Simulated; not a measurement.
# GaBi: the cost of one run

Method: DFT PBE, scalar-relativistic, plane waves, PAW.

### Step 1. The starting structure

The structure is cubic, space group F-43m (No. 216). The conventional cell has a = 6.767 Å, b = 6.767 Å, c = 6.767 Å, α = 90.00°, β = 90.00°, γ = 90.00°. In (site symmetry -43m) is surrounded by 4 Bi at 2.93 Å. Bi (site symmetry -43m) has 4 In at 2.93 Å as nearest neighbours.

As a file:

```xyz
2
Lattice="0.0000 3.3835 3.3835 3.3835 0.0000 3.3835 3.3835 3.3835 0.0000" Properties=species:S:1:pos:R:3 pbc="T T T"
In    0.0000    0.0000    0.0000
Bi    1.6918    1.6918    1.6918
```

The structure comes from the Materials Project (structure only).

### Step 2. One element swapped, cell strained: In → Ga, first probe

The change: Ga takes all sites of In, and lengths are scaled by 0.959 as a first guess of the size; strain xx, yy, zz, yz, xz, xy = +2.9, +2.9, +2.9, +0.0, +0.0, +0.0 %.

Contents of input.yaml:

```yaml
crystal:
  lattice:
    - [0.0, 3.3372678402, 3.3372678402]
    - [3.3372678402, 0.0, 3.3372678402]
    - [3.3372678402, 3.3372678402, 0.0]
  atoms:
    - { symbol: Ga, position: [0.0, 0.0, 0.0] }
    - { symbol: Bi, position: [0.25, 0.25, 0.25] }
basis:
  ecutwfc: 420
kpoints:
  mp_grid: { grid: [6, 6, 6] }
hamiltonian:
  xc: pbe
scf:
  occupations: { method: gaussian, width: 0.1 }
output:
  forces: true
  stress: true
  eigenvalues: true
```

What time and memory should one allow on 1 thread of an x86-64 CPU, shared host?

About 1.5 s, with a peak of 0.39 GiB.
